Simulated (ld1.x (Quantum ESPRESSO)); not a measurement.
# Cu: generating and testing a PAW potential

Task: generate the file, and judge it by its errors in other configurations, its logarithmic derivatives, its ghosts and its cutoff.

Program: ld1.x (Quantum ESPRESSO) 7.5. Reference atom: PBEsol, scalar-relativistic, spherical and spin-unpolarised. All values are calculated.

## 1. Settings

The settings as typed:

```json
{
 "element": "copper (Cu, Z = 29)",
 "type": "PAW",
 "frozen core": "[Ne]",
 "valence charge": "19",
 "reference configuration": "3s2 3p6 3d10 4s1 4p0",
 "partial waves": "3s (bound): rcut 1.00, rcutus 1.06 bohr; 4s (bound): rcut 1.00, rcutus 1.06 bohr; 3p (bound): rcut 1.05, rcutus 1.20 bohr; 4p (bound, empty): rcut 1.05, rcutus 1.20 bohr; 3d (bound): rcut 1.35, rcutus 1.65 bohr; 3d channel at 1.3 Ry: rcut 1.35, rcutus 1.65 bohr",
 "local potential": "all-electron potential smoothed inside 1.45 bohr (lloc = -2)",
 "core correction": "a·sin(br)/r model core inside 0.60 bohr",
 "augmentation charge": "BESSEL, radius 1.20 bohr"
}
```

The outer shells as boxes (Hund's rule for the drawing; the calculation is spin-unpolarised):

```
[Ne] core
3s [↑↓]
3p [↑↓][↑↓][↑↓]
3d [↑↓][↑↓][↑↓][↑↓][↑↓]
4s [↑ ]
4p [  ][  ][  ]
```

An earlier all-electron run gives the scale for the radii.

All-electron outer shells of the reference configuration (PBEsol, scalar-relativistic, ld1.x):

| shell | level (eV) | outermost node (bohr) | outermost maximum (bohr) |
| --- | --- | --- | --- |
| 2s | -1061.45 | 0.07 | 0.20 |
| 2p | -916.42 | – | 0.16 |
| 3s | -114.40 | 0.29 | 0.61 |
| 3p | -72.00 | 0.26 | 0.62 |
| 3d | -5.06 | – | 0.60 |
| 4s | -4.61 | 0.89 | 2.27 |
| 4p | -0.64 | 0.98 | 3.56 |

## 2. Generation

Cu.in reads:

```
 &input
   title='Cu', zed=29., rel=1, dft='PBESOL', iswitch=3,
   config='[Ar] 3d10 4s1 4p0',
   nld=3, rlderiv=1.80, eminld=-10.0, emaxld=5.0, deld=0.04
 /
 &inputp
   pseudotype=3, lpaw=.true., tm=.true., lloc=-2, rcloc=1.45,
   nlcc=.true., rcore=0.60,
   which_augfun='BESSEL', rmatch_augfun=1.20,
   file_pseudopw='Cu.UPF', file_wfcaegen='ae.wfc', file_wfcncgen='nc.wfc', file_beta='beta', file_chi='chi', file_wfcusgen='us.wfc'
 /
6
3S  1  0   2.00   0.00  1.00  1.06  0.0
4S  2  0   1.00   0.00  1.00  1.06  0.0
3P  2  1   6.00   0.00  1.05  1.20  0.0
4P  3  1   0.00   0.00  1.05  1.20  0.0
3D  3  2  10.00   0.00  1.35  1.65  0.0
3D  3  2   0.00   1.30  1.35  1.65  0.0
 &test
   configts(1)='3s2 3p6 3d10 4s1 4p0'
 /
```

Command:

```console
ld1.x < Cu.in > Cu.out
```

What the program wrote to Cu.out (without the banner and most projector matrices):

```text
     Program LD1 v.7.5
     --------------------------- All-electron run ----------------------------

     Cu
     scalar relativistic calculation

     atomic number is 29.00
     dft =PBESOL   lsd =0 sic =0 latt =0  beta=0.20 tr2=1.0E-14
     Exchange-correlation= PBESOL
                           (   1   4  10   8   0   0   0)
     mesh =1199 r(mesh) = 100.25372 a.u. xmin = -7.00 dx = 0.01250
     1 Ry =  13.60569312 eV, c = 137.03599908

     n l     nl                  e(Ry)          e(Ha)          e(eV)
     1 0     1S 1( 2.00)      -649.9468      -324.9734     -8842.9766
     2 0     2S 1( 2.00)       -78.0149       -39.0075     -1061.4470
     2 1     2P 1( 6.00)       -67.3559       -33.6780      -916.4237
     3 0     3S 1( 2.00)        -8.4085        -4.2043      -114.4036
     3 1     3P 1( 6.00)        -5.2918        -2.6459       -71.9983
     3 2     3D 1(10.00)        -0.3718        -0.1859        -5.0588
     4 0     4S 1( 1.00)        -0.3387        -0.1693        -4.6077
     4 1     4P 1( 0.00)        -0.0467        -0.0234        -0.6357

     final scf error:  5.4E-16 reached in  26 iterations

     Etot =   -3306.982469 Ry,   -1653.491235 Ha,  -44993.788637 eV

     Ekin =    3355.815935 Ry,    1677.907968 Ha,   45658.201794 eV
     Encl =   -7965.901212 Ry,   -3982.950606 Ha, -108381.607342 eV
     Eh   =    1435.403959 Ry,     717.701980 Ha,   19529.665780 eV
     Exc  =    -132.301152 Ry,     -66.150576 Ha,   -1800.048868 eV

     normalization and overlap integrals

     s(1S/1S) =  1.000000  <r> =   0.0522  <r2> =    0.0037  r(max) =   0.0341
     s(2S/2S) =  1.000000  <r> =   0.2354  <r2> =    0.0654  r(max) =   0.1960
     s(2P/2P) =  1.000000  <r> =   0.2065  <r2> =    0.0523  r(max) =   0.1585
     s(3S/3S) =  1.000000  <r> =   0.7125  <r2> =    0.5874  r(max) =   0.6112
     s(3P/3P) =  1.000000  <r> =   0.7499  <r2> =    0.6661  r(max) =   0.6189
     s(3D/3D) =  1.000000  <r> =   1.0471  <r2> =    1.5726  r(max) =   0.6036
     s(4S/4S) =  1.000000  <r> =   2.9162  <r2> =   10.0616  r(max) =   2.2710
     s(4P/4P) =  1.000000  <r> =   5.1813  <r2> =   33.7497  r(max) =   3.5616

     ------------------------ End of All-electron run ------------------------

     --------------------- Generating PAW atomic setup --------------------

      Generating local potential from pseudized AE potential:
      Matching radius rcloc =   1.4500
      Enforcing V''(0)=0 (lloc=-2)

      Local pseudo, rcloc= 1.466 Estimated cut-off energy=    15.02 Ry

      Computing core charge for nlcc:

       r > 0.60 : true rho core
       r < 0.60 : rho core = a sin(br)/r    a=   1.73  b=   4.72

      Integrated core pseudo-charge :   0.25
      Wfc-us  3S rcutus= 1.059  Estimated cut-off energy=    46.89 Ry
      Wfc-us  4S rcutus= 1.059  Estimated cut-off energy=    91.61 Ry
      Wfc-us  3P rcutus= 1.200  Estimated cut-off energy=    58.10 Ry
      Wfc-us  4P rcutus= 1.200  Estimated cut-off energy=   107.05 Ry
      Wfc-us  3D rcutus= 1.661  Estimated cut-off energy=    42.26 Ry
      Wfc-us  3D rcutus= 1.661  Estimated cut-off energy=    76.55 Ry

     Required augmentation: BESSEL   radius:    1.200000
     Suggested rho cutoff for augmentation:  68.90 Ry

     Estimated PAW energy = -483.871189 Ryd

     The PAW screened D coefficients
    -6.87979    -1.32966     0.00000     0.00000     0.00000     0.00000
    -1.32966    -0.42918     0.00000     0.00000     0.00000     0.00000
     0.00000     0.00000    -7.60985    -1.02607     0.00000     0.00000
     0.00000     0.00000    -1.02607    -0.29866     0.00000     0.00000
     0.00000     0.00000     0.00000     0.00000    -1.54130    -1.65799
     0.00000     0.00000     0.00000     0.00000    -1.65799    -5.32813

     The PAW descreened D coefficients (US)
    -6.42760    -1.22162     0.00000     0.00000     0.00000     0.00000
    -1.22162    -0.39272     0.00000     0.00000     0.00000     0.00000
     0.00000     0.00000    -6.23060    -1.09386     0.00000     0.00000
     0.00000     0.00000    -1.09386    -0.33086     0.00000     0.00000
     0.00000     0.00000     0.00000     0.00000     2.26872    -1.86020
     0.00000     0.00000     0.00000     0.00000    -1.86020    -7.98475

     ------------------- End of pseudopotential generation -------------------

     [... the all-electron block is printed once more ...]


     Computing logarithmic derivative in   1.80214
     Computing logarithmic derivative in   1.80214
     Computing the partial wave expansion
     R is outside the sphere for l=    0 j= 0.00
     R is outside the sphere for l=    0 j= 0.00
     R is outside the sphere for l=    1 j= 0.00
     R is outside the sphere for l=    1 j= 0.00
     R is outside the sphere for l=    2 j= 0.00
     R is outside the sphere for l=    2 j= 0.00

     ---------------------- Testing the pseudopotential ----------------------

     Cu
     scalar relativistic calculation

     atomic number is 29.00   valence charge is 19.00
     dft = SLA  PW   PSX  PSC   lsd =0 sic =0 latt =0  beta=0.20 tr2=1.0E-14
     mesh =1199 r(mesh) = 100.25372 xmin = -7.00 dx = 0.01250

     n l     nl             e AE (Ry)        e PS (Ry)    De AE-PS (Ry)
     1 0     3S   1( 2.00)       -8.40851       -8.40856        0.00005
     2 1     3P   1( 6.00)       -5.29178       -5.29182        0.00004
     3 2     3D   1(10.00)       -0.37181       -0.37185        0.00003
     2 0     4S   1( 1.00)       -0.33866       -0.33868        0.00003
     3 1     4P   1( 0.00)       -0.04672       -0.04676        0.00004

     eps = 9.0E-15  iter = 11

     Etot =   -3306.982469 Ry,   -1653.491235 Ha,  -44993.788637 eV
     Etotps =  -483.871066 Ry,    -241.935533 Ha,   -6583.401234 eV

     Ekin =     438.539220 Ry,     219.269610 Ha,    5966.630055 eV
     Encl =   -1143.342830 Ry,    -571.671415 Ha,  -15555.971677 eV
     Ehrt =     353.233697 Ry,     176.616848 Ha,    4805.989279 eV
     Ecxc =    -132.301153 Ry,     -66.150577 Ha,   -1800.048892 eV
     (Ecc =      -0.295915 Ry,      -0.147958 Ha,      -4.026131 eV)

     ---------------------- End of pseudopotential test ----------------------
```

It took 2.2 s on 1 thread of Neoverse-V1, shared host. (Generation and the later configuration tests together.)

All-electron and pseudo partial waves u(r) = r·R(r), from the program's wave files:

```tsv
r (bohr)	4s AE	4s PS	3d AE	3d PS
0.082	0.0426	-0.1301	0.0661	0.0010
0.165	0.1532	-0.2456	0.2793	0.0081
0.248	0.0588	-0.3315	0.5261	0.0264
0.330	-0.0867	-0.3792	0.7272	0.0589
0.413	-0.1983	-0.3880	0.8655	0.1079
0.495	-0.2496	-0.3614	0.9415	0.1709
0.578	-0.2474	-0.3066	0.9699	0.2461
0.660	-0.2066	-0.2340	0.9646	0.3267
0.742	-0.1418	-0.1519	0.9380	0.4074
0.825	-0.0634	-0.0657	0.8984	0.4829
0.908	0.0195	0.0195	0.8521	0.5462
0.990	0.1006	0.1007	0.8037	0.5927
1.072	0.1776	0.1776	0.7550	0.6209
1.155	0.2496	0.2496	0.7070	0.6305
1.238	0.3145	0.3145	0.6611	0.6231
1.320	0.3715	0.3715	0.6182	0.6026
1.402	0.4214	0.4214	0.5779	0.5733
1.485	0.4650	0.4650	0.5399	0.5392
1.568	0.5021	0.5021	0.5045	0.5045
1.650	0.5328	0.5328	0.4720	0.4720
1.733	0.5584	0.5584	0.4416	0.4416
1.815	0.5789	0.5789	0.4137	0.4137
1.898	0.5950	0.5950	0.3875	0.3875
1.980	0.6071	0.6071	0.3634	0.3634
2.062	0.6155	0.6155	0.3411	0.3411
2.145	0.6209	0.6209	0.3202	0.3202
```

[end of part 1 of 2]
